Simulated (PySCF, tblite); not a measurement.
# C6H5Si+: diradical character, part 2 of 4

tblite 0.8.0 and PySCF 2.14.0. Atoms count from 0. The steps go on from the part before.

## (8) Diradical character (C6H5Si+ (triplet)): HF/def2-SVP, geometry of multiplicity 1

What the job is given:

```
{"job": {"kind": "bs", "xc": "HF", "basis": "def2-SVP", "rks": true, "grid": 1}, "charge": 1, "high_spin_multiplicity": 3}
Si    -1.982921     0.732639    -0.233239
C     -1.677119    -1.029079     0.185375
C     -0.335318    -1.107777     0.243541
C      0.450709     0.172459    -0.030846
C      1.850557     0.110973     0.024078
C      3.063749     0.021734     0.080442
C     -0.281528     1.300552    -0.314000
H     -3.253828     1.458208    -0.439131
H     -2.355743    -1.864951     0.359040
H      0.221685    -2.021784     0.472312
H      4.140043    -0.046530     0.127277
H      0.162210     2.272384    -0.527102
```

Level: HF/def2-SVP high-spin, broken-symmetry and restricted single points, gas phase.

Standard output:

```text
high-spin state, multiplicity 3
final grid: 106040 points
cycle   1  E = -518.2250496365  dE =  2.003e+00  |g| = 4.036e-01  |ddm| = 2.719e+00
cycle   2  E = -518.3426841814  dE = -1.176e-01  |g| = 1.859e-01  |ddm| = 7.480e-01
cycle   3  E = -518.3626553890  dE = -1.997e-02  |g| = 8.351e-02  |ddm| = 3.076e-01
cycle   4  E = -518.3685160230  dE = -5.861e-03  |g| = 3.121e-02  |ddm| = 1.468e-01
cycle   5  E = -518.3700437762  dE = -1.528e-03  |g| = 2.040e-02  |ddm| = 4.931e-02
cycle   6  E = -518.3714701266  dE = -1.426e-03  |g| = 1.645e-02  |ddm| = 5.038e-02
cycle   7  E = -518.3734528003  dE = -1.983e-03  |g| = 1.215e-02  |ddm| = 8.970e-02
cycle   8  E = -518.3746040830  dE = -1.151e-03  |g| = 8.742e-03  |ddm| = 7.808e-02
cycle   9  E = -518.3751756607  dE = -5.716e-04  |g| = 6.327e-03  |ddm| = 5.637e-02
cycle  10  E = -518.3754398618  dE = -2.642e-04  |g| = 4.733e-03  |ddm| = 4.359e-02
cycle  11  E = -518.3755732511  dE = -1.334e-04  |g| = 3.460e-03  |ddm| = 2.766e-02
cycle  12  E = -518.3756754032  dE = -1.022e-04  |g| = 2.214e-03  |ddm| = 2.920e-02
cycle  13  E = -518.3757096754  dE = -3.427e-05  |g| = 1.378e-03  |ddm| = 1.530e-02
cycle  14  E = -518.3757236258  dE = -1.395e-05  |g| = 8.602e-04  |ddm| = 1.175e-02
cycle  15  E = -518.3757267633  dE = -3.138e-06  |g| = 4.789e-04  |ddm| = 4.601e-03
cycle  16  E = -518.3757277308  dE = -9.675e-07  |g| = 2.816e-04  |ddm| = 2.270e-03
cycle  17  E = -518.3757281398  dE = -4.090e-07  |g| = 1.631e-04  |ddm| = 1.677e-03
cycle  18  E = -518.3757282684  dE = -1.286e-07  |g| = 9.479e-05  |ddm| = 9.309e-04
cycle  19  E = -518.3757283095  dE = -4.117e-08  |g| = 5.630e-05  |ddm| = 5.497e-04
cycle  20  E = -518.3757283202  dE = -1.066e-08  |g| = 3.628e-05  |ddm| = 2.106e-04
cycle  21  E = -518.3757283268  dE = -6.640e-09  |g| = 2.482e-05  |ddm| = 1.703e-04
converged SCF energy = -518.3757283268

broken-symmetry state, M_S = 0, start: spins of the second site flipped
final grid: 49856 points
cycle   1  E = -518.3867168233  dE = -5.152e-02  |g| = 8.495e-02  |ddm| = 3.398e-01
cycle   2  E = -518.4044823632  dE = -1.777e-02  |g| = 5.099e-02  |ddm| = 1.869e-01
cycle   3  E = -518.4124900680  dE = -8.008e-03  |g| = 3.529e-02  |ddm| = 1.311e-01
cycle   4  E = -518.4165779713  dE = -4.088e-03  |g| = 1.838e-02  |ddm| = 1.249e-01
cycle   5  E = -518.4176808800  dE = -1.103e-03  |g| = 1.272e-02  |ddm| = 6.220e-02
cycle   6  E = -518.4182872660  dE = -6.064e-04  |g| = 8.974e-03  |ddm| = 4.698e-02
cycle   7  E = -518.4187261666  dE = -4.389e-04  |g| = 7.342e-03  |ddm| = 4.091e-02
cycle   8  E = -518.4191031051  dE = -3.769e-04  |g| = 5.255e-03  |ddm| = 4.107e-02
cycle   9  E = -518.4193803982  dE = -2.773e-04  |g| = 3.203e-03  |ddm| = 5.084e-02
cycle  10  E = -518.4194513615  dE = -7.096e-05  |g| = 2.043e-03  |ddm| = 2.295e-02
cycle  11  E = -518.4194766058  dE = -2.524e-05  |g| = 1.439e-03  |ddm| = 1.205e-02
cycle  12  E = -518.4194893532  dE = -1.275e-05  |g| = 1.043e-03  |ddm| = 8.712e-03
cycle  13  E = -518.4194961080  dE = -6.755e-06  |g| = 7.502e-04  |ddm| = 5.564e-03
cycle  14  E = -518.4195006501  dE = -4.542e-06  |g| = 4.979e-04  |ddm| = 5.554e-03
cycle  15  E = -518.4195020381  dE = -1.388e-06  |g| = 3.021e-04  |ddm| = 3.491e-03
cycle  16  E = -518.4195026186  dE = -5.806e-07  |g| = 1.244e-04  |ddm| = 2.542e-03
cycle  17  E = -518.4195026856  dE = -6.694e-08  |g| = 7.518e-05  |ddm| = 6.486e-04
cycle  18  E = -518.4195027040  dE = -1.838e-08  |g| = 5.114e-05  |ddm| = 2.443e-04
cycle  19  E = -518.4195027169  dE = -1.291e-08  |g| = 3.169e-05  |ddm| = 2.524e-04
cycle  20  E = -518.4195027220  dE = -5.103e-09  |g| = 1.459e-05  |ddm| = 1.765e-04
converged SCF energy = -518.4195027220

<S^2> high spin = 2.1882, broken symmetry = 0.8757
E(HS) - E(BS) = 9607.37 cm-1
J_noodleman = -9607.37 cm-1
J_unprojected = -4803.68 cm-1
J_yamaguchi = -7319.89 cm-1

restricted closed-shell singlet
final grid: 49856 points
cycle   1  E = -518.3989183495  dE = -2.296e-02  |g| = 1.717e-01  |ddm| = 5.168e-01
cycle   2  E = -518.4049868186  dE = -6.068e-03  |g| = 1.085e-01  |ddm| = 2.997e-01
cycle   3  E = -518.4083575744  dE = -3.371e-03  |g| = 1.455e-02  |ddm| = 1.153e-01
cycle   4  E = -518.4085566508  dE = -1.991e-04  |g| = 6.780e-03  |ddm| = 3.859e-02
cycle   5  E = -518.4085833255  dE = -2.667e-05  |g| = 2.197e-03  |ddm| = 1.288e-02
cycle   6  E = -518.4085857767  dE = -2.451e-06  |g| = 7.904e-04  |ddm| = 3.829e-03
cycle   7  E = -518.4085863859  dE = -6.092e-07  |g| = 3.466e-04  |ddm| = 1.999e-03
cycle   8  E = -518.4085865368  dE = -1.509e-07  |g| = 2.086e-04  |ddm| = 8.327e-04
cycle   9  E = -518.4085866639  dE = -1.271e-07  |g| = 1.113e-04  |ddm| = 1.073e-03
cycle  10  E = -518.4085866961  dE = -3.222e-08  |g| = 3.307e-05  |ddm| = 6.888e-04
cycle  11  E = -518.4085866983  dE = -2.236e-09  |g| = 1.311e-05  |ddm| = 1.722e-04
converged SCF energy = -518.4085866983
```

Wall time 13 s (1 thread of Intel Xeon at 2.50GHz, shared host); peak memory 0.44 GiB.

The high-spin determinant is itself spin-contaminated (⟨S²⟩ 2.19 against 2.00), which the projection doesn't allow for.

Key values:

| quantity | value |
| --- | --- |
| J (Yamaguchi) | -7320 cm⁻¹ |
| low less high spin, projected | -45.8 kcal/mol |
| closed shell less high spin (no spin gap: the broken-symmetry state lies far lower) | -20.6 kcal/mol |

## (9) Diradical character (C₆H₅Si+ (triplet)): TPSS/def2-SVP, geometry of multiplicity 1

The job, as its differences from that of step 8:

```diff
@@ -1,2 +1,2 @@
-{"job": {"kind": "bs", "xc": "HF", "basis": "def2-SVP", "rks": true, "grid": 1}, "charge": 1, "high_spin_multiplicity": 3}
+{"job": {"kind": "bs", "xc": "TPSS", "basis": "def2-SVP", "rks": true, "grid": 2}, "charge": 1, "high_spin_multiplicity": 3}
 Si    -1.982921     0.732639    -0.233239
```

With the program's defaults for keys left out, this is: TPSS/def2-SVP high-spin, broken-symmetry and restricted single points, gas phase.

Standard output:

```text
high-spin state, multiplicity 3
final grid: 106040 points
cycle   1  E = -520.4958248112  dE = -4.431e-02  |g| = 9.839e-02  |ddm| = 8.894e-01
cycle   2  E = -520.4760778352  dE =  1.975e-02  |g| = 2.080e-01  |ddm| = 3.903e-01
cycle   3  E = -520.5029826665  dE = -2.690e-02  |g| = 5.129e-02  |ddm| = 2.546e-01
cycle   4  E = -520.5043550769  dE = -1.372e-03  |g| = 2.792e-02  |ddm| = 7.114e-02
cycle   5  E = -520.5048217365  dE = -4.667e-04  |g| = 1.595e-02  |ddm| = 4.519e-02
cycle   6  E = -520.5049103267  dE = -8.859e-05  |g| = 1.722e-02  |ddm| = 4.170e-02
cycle   7  E = -520.5051439637  dE = -2.336e-04  |g| = 4.461e-03  |ddm| = 2.846e-02
cycle   8  E = -520.5051632644  dE = -1.930e-05  |g| = 2.553e-03  |ddm| = 1.188e-02
cycle   9  E = -520.5051680882  dE = -4.824e-06  |g| = 9.655e-04  |ddm| = 4.223e-03
cycle  10  E = -520.5051689502  dE = -8.621e-07  |g| = 2.807e-04  |ddm| = 1.831e-03
cycle  11  E = -520.5051690562  dE = -1.060e-07  |g| = 1.976e-04  |ddm| = 8.585e-04
cycle  12  E = -520.5051690819  dE = -2.567e-08  |g| = 8.654e-05  |ddm| = 3.790e-04
cycle  13  E = -520.5051690848  dE = -2.866e-09  |g| = 7.677e-05  |ddm| = 1.978e-04
converged SCF energy = -520.5051690848

broken-symmetry state, M_S = 0, start: spins of the second site flipped
final grid: 106040 points
cycle   1  E = -520.5311066181  dE = -3.854e-02  |g| = 1.481e-01  |ddm| = 7.857e-01
cycle   2  E = -520.4936047599  dE =  3.750e-02  |g| = 2.826e-01  |ddm| = 5.108e-01
cycle   3  E = -520.5440777122  dE = -5.047e-02  |g| = 4.912e-02  |ddm| = 3.613e-01
cycle   4  E = -520.5453416458  dE = -1.264e-03  |g| = 2.262e-02  |ddm| = 7.145e-02
cycle   5  E = -520.5457281849  dE = -3.865e-04  |g| = 1.285e-02  |ddm| = 4.047e-02
cycle   6  E = -520.5459540421  dE = -2.259e-04  |g| = 6.500e-03  |ddm| = 3.219e-02
cycle   7  E = -520.5460467981  dE = -9.276e-05  |g| = 5.038e-03  |ddm| = 2.262e-02
cycle   8  E = -520.5461449310  dE = -9.813e-05  |g| = 3.675e-03  |ddm| = 3.482e-02
cycle   9  E = -520.5461825934  dE = -3.766e-05  |g| = 2.792e-03  |ddm| = 2.527e-02
cycle  10  E = -520.5461917471  dE = -9.154e-06  |g| = 1.522e-03  |ddm| = 9.372e-03
cycle  11  E = -520.5461955698  dE = -3.823e-06  |g| = 6.368e-04  |ddm| = 7.616e-03
cycle  12  E = -520.5461958647  dE = -2.950e-07  |g| = 3.936e-04  |ddm| = 1.928e-03
cycle  13  E = -520.5461958615  dE =  3.266e-09  |g| = 4.025e-04  |ddm| = 7.643e-04
cycle  14  E = -520.5461959459  dE = -8.442e-08  |g| = 2.301e-04  |ddm| = 6.783e-04
cycle  15  E = -520.5461959779  dE = -3.196e-08  |g| = 1.190e-04  |ddm| = 3.902e-04
cycle  16  E = -520.5461959823  dE = -4.491e-09  |g| = 6.300e-05  |ddm| = 2.040e-04
converged SCF energy = -520.5461959823

<S^2> high spin = 2.0094, broken symmetry = 0.0000
E(HS) - E(BS) = 9004.36 cm-1
J_noodleman = -9004.36 cm-1
J_unprojected = -4502.18 cm-1
J_yamaguchi = -4481.12 cm-1

restricted closed-shell singlet
final grid: 106040 points
cycle   1  E = -520.4523922543  dE =  7.336e-02  |g| = 5.378e-01  |ddm| = 8.961e-01
cycle   2  E = -520.0357522747  dE =  4.166e-01  |g| = 1.292e+00  |ddm| = 1.838e+00
cycle   3  E = -520.5225368239  dE = -4.868e-01  |g| = 2.826e-01  |ddm| = 1.360e+00
cycle   4  E = -520.5402715959  dE = -1.773e-02  |g| = 1.386e-01  |ddm| = 3.669e-01
cycle   5  E = -520.5454015589  dE = -5.130e-03  |g| = 5.206e-02  |ddm| = 1.439e-01
cycle   6  E = -520.5461346436  dE = -7.331e-04  |g| = 1.132e-02  |ddm| = 6.579e-02
cycle   7  E = -520.5461801754  dE = -4.553e-05  |g| = 6.499e-03  |ddm| = 2.587e-02
cycle   8  E = -520.5461948226  dE = -1.465e-05  |g| = 1.978e-03  |ddm| = 8.840e-03
cycle   9  E = -520.5461958936  dE = -1.071e-06  |g| = 5.625e-04  |ddm| = 2.350e-03
cycle  10  E = -520.5461959831  dE = -8.951e-08  |g| = 1.523e-04  |ddm| = 6.776e-04
cycle  11  E = -520.5461959909  dE = -7.743e-09  |g| = 5.067e-05  |ddm| = 2.365e-04
converged SCF energy = -520.5461959909
```

Run time: 3.5 min. Hardware: 1 thread of Intel Xeon at 2.50GHz, shared host; peak memory 0.52 GiB.

The broken-symmetry state collapsed to a closed shell, so its J has no meaning.

In short:

| quantity | value |
| --- | --- |
| closed shell less high spin | -25.7 kcal/mol |

## (10) Diradical character (C6H5Si+ (triplet)): M06-2X/def2-SVP, geometry of multiplicity 1

The job, as its differences from that of step 9:

```diff
@@ -1,2 +1,2 @@
-{"job": {"kind": "bs", "xc": "TPSS", "basis": "def2-SVP", "rks": true, "grid": 2}, "charge": 1, "high_spin_multiplicity": 3}
+{"job": {"kind": "bs", "xc": "M06-2X", "basis": "def2-SVP", "rks": true, "grid": 2}, "charge": 1, "high_spin_multiplicity": 3}
 Si    -1.982921     0.732639    -0.233239
```

With the program's defaults for keys left out, this is: M06-2X/def2-SVP high-spin, broken-symmetry and restricted single points, gas phase.

Standard output:

```text
high-spin state, multiplicity 3
final grid: 106040 points
cycle   1  E = -520.2868081546  dE = -2.752e-02  |g| = 5.550e-02  |ddm| = 7.114e-01
cycle   2  E = -520.2904238432  dE = -3.616e-03  |g| = 4.480e-02  |ddm| = 1.420e-01
cycle   3  E = -520.2920187041  dE = -1.595e-03  |g| = 2.390e-02  |ddm| = 6.193e-02
cycle   4  E = -520.2930242792  dE = -1.006e-03  |g| = 1.490e-02  |ddm| = 5.570e-02
cycle   5  E = -520.2935040240  dE = -4.797e-04  |g| = 6.968e-03  |ddm| = 4.553e-02
cycle   6  E = -520.2936038673  dE = -9.984e-05  |g| = 3.155e-03  |ddm| = 2.041e-02
cycle   7  E = -520.2936383565  dE = -3.449e-05  |g| = 2.068e-03  |ddm| = 1.326e-02
cycle   8  E = -520.2936460524  dE = -7.696e-06  |g| = 1.213e-03  |ddm| = 5.137e-03
cycle   9  E = -520.2936504459  dE = -4.394e-06  |g| = 7.347e-04  |ddm| = 4.178e-03
cycle  10  E = -520.2936527887  dE = -2.343e-06  |g| = 4.220e-04  |ddm| = 3.859e-03
cycle  11  E = -520.2936534505  dE = -6.619e-07  |g| = 1.326e-04  |ddm| = 2.576e-03
cycle  12  E = -520.2936535049  dE = -5.432e-08  |g| = 9.653e-05  |ddm| = 4.545e-04
cycle  13  E = -520.2936535319  dE = -2.706e-08  |g| = 5.515e-05  |ddm| = 6.770e-04
cycle  14  E = -520.2936535346  dE = -2.721e-09  |g| = 2.082e-05  |ddm| = 1.078e-04
converged SCF energy = -520.2936535346

broken-symmetry state, M_S = 0, start: spins of the second site flipped
final grid: 106040 points
cycle   1  E = -520.3187986334  dE = -4.187e-02  |g| = 9.156e-02  |ddm| = 3.860e-01
cycle   2  E = -520.3301633084  dE = -1.136e-02  |g| = 8.462e-02  |ddm| = 2.665e-01
cycle   3  E = -520.3368749936  dE = -6.712e-03  |g| = 3.136e-02  |ddm| = 1.209e-01
cycle   4  E = -520.3409105576  dE = -4.036e-03  |g| = 2.193e-02  |ddm| = 1.196e-01
cycle   5  E = -520.3427170506  dE = -1.806e-03  |g| = 1.309e-02  |ddm| = 7.666e-02
cycle   6  E = -520.3440061703  dE = -1.289e-03  |g| = 9.602e-03  |ddm| = 7.460e-02
cycle   7  E = -520.3448536238  dE = -8.475e-04  |g| = 6.548e-03  |ddm| = 6.958e-02
cycle   8  E = -520.3453423716  dE = -4.887e-04  |g| = 4.368e-03  |ddm| = 6.482e-02
cycle   9  E = -520.3455168869  dE = -1.745e-04  |g| = 3.058e-03  |ddm| = 3.882e-02
cycle  10  E = -520.3455817667  dE = -6.488e-05  |g| = 1.448e-03  |ddm| = 2.641e-02
cycle  11  E = -520.3455965430  dE = -1.478e-05  |g| = 8.011e-04  |ddm| = 1.533e-02
cycle  12  E = -520.3455982805  dE = -1.737e-06  |g| = 3.096e-04  |ddm| = 4.195e-03
cycle  13  E = -520.3455985694  dE = -2.889e-07  |g| = 2.350e-04  |ddm| = 1.615e-03
cycle  14  E = -520.3455986561  dE = -8.668e-08  |g| = 1.084e-04  |ddm| = 6.806e-04
cycle  15  E = -520.3455986827  dE = -2.664e-08  |g| = 6.062e-05  |ddm| = 3.451e-04
cycle  16  E = -520.3455986948  dE = -1.211e-08  |g| = 3.584e-05  |ddm| = 2.102e-04
cycle  17  E = -520.3455987022  dE = -7.370e-09  |g| = 2.154e-05  |ddm| = 1.845e-04
converged SCF energy = -520.3455987022

<S^2> high spin = 2.0195, broken symmetry = 0.0000
E(HS) - E(BS) = 11400.65 cm-1
J_noodleman = -11400.65 cm-1
J_unprojected = -5700.32 cm-1
J_yamaguchi = -5645.35 cm-1

restricted closed-shell singlet
final grid: 106040 points
cycle   1  E = -520.3147347268  dE =  6.837e-03  |g| = 3.284e-01  |ddm| = 6.644e-01
cycle   2  E = -520.2876764040  dE =  2.706e-02  |g| = 4.602e-01  |ddm| = 7.694e-01
cycle   3  E = -520.3450286853  dE = -5.735e-02  |g| = 4.458e-02  |ddm| = 4.438e-01
cycle   4  E = -520.3455260596  dE = -4.974e-04  |g| = 1.396e-02  |ddm| = 4.923e-02
cycle   5  E = -520.3455789680  dE = -5.291e-05  |g| = 6.301e-03  |ddm| = 1.992e-02
cycle   6  E = -520.3455953013  dE = -1.633e-05  |g| = 2.074e-03  |ddm| = 1.070e-02
cycle   7  E = -520.3455977255  dE = -2.424e-06  |g| = 1.116e-03  |ddm| = 4.171e-03
cycle   8  E = -520.3455985233  dE = -7.978e-07  |g| = 2.953e-04  |ddm| = 2.639e-03
cycle   9  E = -520.3455986838  dE = -1.605e-07  |g| = 1.449e-04  |ddm| = 1.382e-03
cycle  10  E = -520.3455987038  dE = -2.005e-08  |g| = 4.632e-05  |ddm| = 4.613e-04
cycle  11  E = -520.3455987061  dE = -2.296e-09  |g| = 2.658e-05  |ddm| = 1.429e-04
converged SCF energy = -520.3455987061
```

Wall time 2.6 min (1 thread of Intel Xeon at 2.50GHz, shared host); peak memory 0.58 GiB.

The broken-symmetry state collapsed to a closed shell, so its J has no meaning.

Key values:

| quantity | value |
| --- | --- |
| closed shell less high spin | -32.6 kcal/mol |

## (11) Diradical character (C₆H₅Si+ (triplet)): r2SCAN/def2-SVP, geometry of multiplicity 1

The job, as its differences from that of step 10:

```diff
@@ -1,2 +1,2 @@
-{"job": {"kind": "bs", "xc": "M06-2X", "basis": "def2-SVP", "rks": true, "grid": 2}, "charge": 1, "high_spin_multiplicity": 3}
+{"job": {"kind": "bs", "xc": "r2SCAN", "basis": "def2-SVP", "rks": true, "grid": 2}, "charge": 1, "high_spin_multiplicity": 3}
 Si    -1.982921     0.732639    -0.233239
```

Level: r2SCAN/def2-SVP high-spin, broken-symmetry and restricted single points, gas phase.

Standard output:

```text
high-spin state, multiplicity 3
coarse grid: 49856 points
cycle   1  E = -520.2149272302  dE =  1.091e+00  |g| = 2.592e-01  |ddm| = 2.980e+00
cycle   2  E = -519.7760345510  dE =  4.389e-01  |g| = 7.015e-01  |ddm| = 1.227e+00
cycle   3  E = -520.1920132567  dE = -4.160e-01  |g| = 2.988e-01  |ddm| = 1.091e+00
cycle   4  E = -520.2534213422  dE = -6.141e-02  |g| = 9.770e-02  |ddm| = 3.656e-01
cycle   5  E = -520.2537282646  dE = -3.069e-04  |g| = 8.923e-02  |ddm| = 1.886e-01
cycle   6  E = -520.2598546247  dE = -6.126e-03  |g| = 2.191e-02  |ddm| = 1.329e-01
cycle   7  E = -520.2600630721  dE = -2.084e-04  |g| = 1.684e-02  |ddm| = 3.673e-02
cycle   8  E = -520.2602182252  dE = -1.552e-04  |g| = 7.368e-03  |ddm| = 1.998e-02
cycle   9  E = -520.2602599372  dE = -4.171e-05  |g| = 4.006e-03  |ddm| = 1.317e-02
cycle  10  E = -520.2602712436  dE = -1.131e-05  |g| = 2.185e-03  |ddm| = 7.675e-03
cycle  11  E = -520.2602772219  dE = -5.978e-06  |g| = 8.320e-04  |ddm| = 5.820e-03
final grid: 106040 points
cycle  12  E = -520.2615118255  dE = -6.483e-07  |g| = 1.526e-03  |ddm| = 4.777e-03
cycle  13  E = -520.2615036716  dE =  8.154e-06  |g| = 3.800e-03  |ddm| = 6.100e-03
cycle  14  E = -520.2615126321  dE = -8.961e-06  |g| = 9.752e-04  |ddm| = 5.006e-03
cycle  15  E = -520.2615133395  dE = -7.074e-07  |g| = 1.562e-04  |ddm| = 1.299e-03
cycle  16  E = -520.2615133542  dE = -1.473e-08  |g| = 1.527e-04  |ddm| = 3.467e-04
cycle  17  E = -520.2615133696  dE = -1.538e-08  |g| = 7.873e-05  |ddm| = 2.351e-04
cycle  18  E = -520.2615133739  dE = -4.299e-09  |g| = 3.446e-05  |ddm| = 1.118e-04
converged SCF energy = -520.2615133739

broken-symmetry state, M_S = 0, start: spins of the second site flipped
final grid: 106040 points
cycle   1  E = -520.2852184384  dE = -4.059e-02  |g| = 1.416e-01  |ddm| = 7.578e-01
cycle   2  E = -520.2555970331  dE =  2.962e-02  |g| = 2.570e-01  |ddm| = 4.697e-01
cycle   3  E = -520.2964121421  dE = -4.082e-02  |g| = 4.967e-02  |ddm| = 3.249e-01
cycle   4  E = -520.2978441705  dE = -1.432e-03  |g| = 2.035e-02  |ddm| = 7.148e-02
cycle   5  E = -520.2981667432  dE = -3.226e-04  |g| = 1.022e-02  |ddm| = 3.302e-02
cycle   6  E = -520.2983152889  dE = -1.485e-04  |g| = 5.635e-03  |ddm| = 2.632e-02
cycle   7  E = -520.2983886155  dE = -7.333e-05  |g| = 4.293e-03  |ddm| = 1.820e-02
cycle   8  E = -520.2984872378  dE = -9.862e-05  |g| = 3.400e-03  |ddm| = 2.925e-02
cycle   9  E = -520.2985784191  dE = -9.118e-05  |g| = 2.686e-03  |ddm| = 3.458e-02
cycle  10  E = -520.2986197664  dE = -4.135e-05  |g| = 3.165e-03  |ddm| = 2.186e-02
cycle  11  E = -520.2986898594  dE = -7.009e-05  |g| = 1.605e-03  |ddm| = 4.655e-02
cycle  12  E = -520.2987030855  dE = -1.323e-05  |g| = 1.749e-03  |ddm| = 1.477e-02
cycle  13  E = -520.2987146270  dE = -1.154e-05  |g| = 1.816e-03  |ddm| = 2.393e-02
cycle  14  E = -520.2987179747  dE = -3.348e-06  |g| = 9.465e-04  |ddm| = 5.336e-03
cycle  15  E = -520.2987198407  dE = -1.866e-06  |g| = 5.483e-04  |ddm| = 7.460e-03
cycle  16  E = -520.2987204816  dE = -6.409e-07  |g| = 2.639e-04  |ddm| = 4.855e-03
cycle  17  E = -520.2987206126  dE = -1.310e-07  |g| = 2.255e-04  |ddm| = 2.087e-03
cycle  18  E = -520.2987206475  dE = -3.484e-08  |g| = 1.059e-04  |ddm| = 8.619e-04
cycle  19  E = -520.2987206763  dE = -2.881e-08  |g| = 1.027e-04  |ddm| = 8.318e-04
cycle  20  E = -520.2987206815  dE = -5.241e-09  |g| = 6.514e-05  |ddm| = 4.683e-04
converged SCF energy = -520.2987206815

<S^2> high spin = 2.0175, broken symmetry = 0.0000
E(HS) - E(BS) = 8166.06 cm-1
J_noodleman = -8166.06 cm-1
J_unprojected = -4083.03 cm-1
J_yamaguchi = -4047.61 cm-1

restricted closed-shell singlet
final grid: 106040 points
cycle   1  E = -520.1988979312  dE =  7.828e-02  |g| = 5.491e-01  |ddm| = 9.109e-01
cycle   2  E = -519.7420825771  dE =  4.568e-01  |g| = 1.318e+00  |ddm| = 1.888e+00
cycle   3  E = -520.2747147944  dE = -5.326e-01  |g| = 2.868e-01  |ddm| = 1.415e+00
cycle   4  E = -520.2926456263  dE = -1.793e-02  |g| = 1.406e-01  |ddm| = 3.689e-01
cycle   5  E = -520.2976736376  dE = -5.028e-03  |g| = 5.930e-02  |ddm| = 1.451e-01
cycle   6  E = -520.2986545279  dE = -9.809e-04  |g| = 1.256e-02  |ddm| = 7.451e-02
cycle   7  E = -520.2987088030  dE = -5.428e-05  |g| = 5.948e-03  |ddm| = 2.387e-02
cycle   8  E = -520.2987194439  dE = -1.064e-05  |g| = 1.985e-03  |ddm| = 6.778e-03
cycle   9  E = -520.2987206120  dE = -1.168e-06  |g| = 5.195e-04  |ddm| = 2.403e-03
cycle  10  E = -520.2987206832  dE = -7.120e-08  |g| = 1.602e-04  |ddm| = 6.652e-04
cycle  11  E = -520.2987206923  dE = -9.109e-09  |g| = 4.124e-05  |ddm| = 2.475e-04
converged SCF energy = -520.2987206923
```

It took 3.7 min on 1 thread of Intel Xeon at 2.50GHz, shared host; peak memory 0.58 GiB.

The broken-symmetry state collapsed to a closed shell, so its J has no meaning.

From this job:

| quantity | value |
| --- | --- |
| closed shell less high spin | -23.3 kcal/mol |

(Part 2 of 4 ends here.)
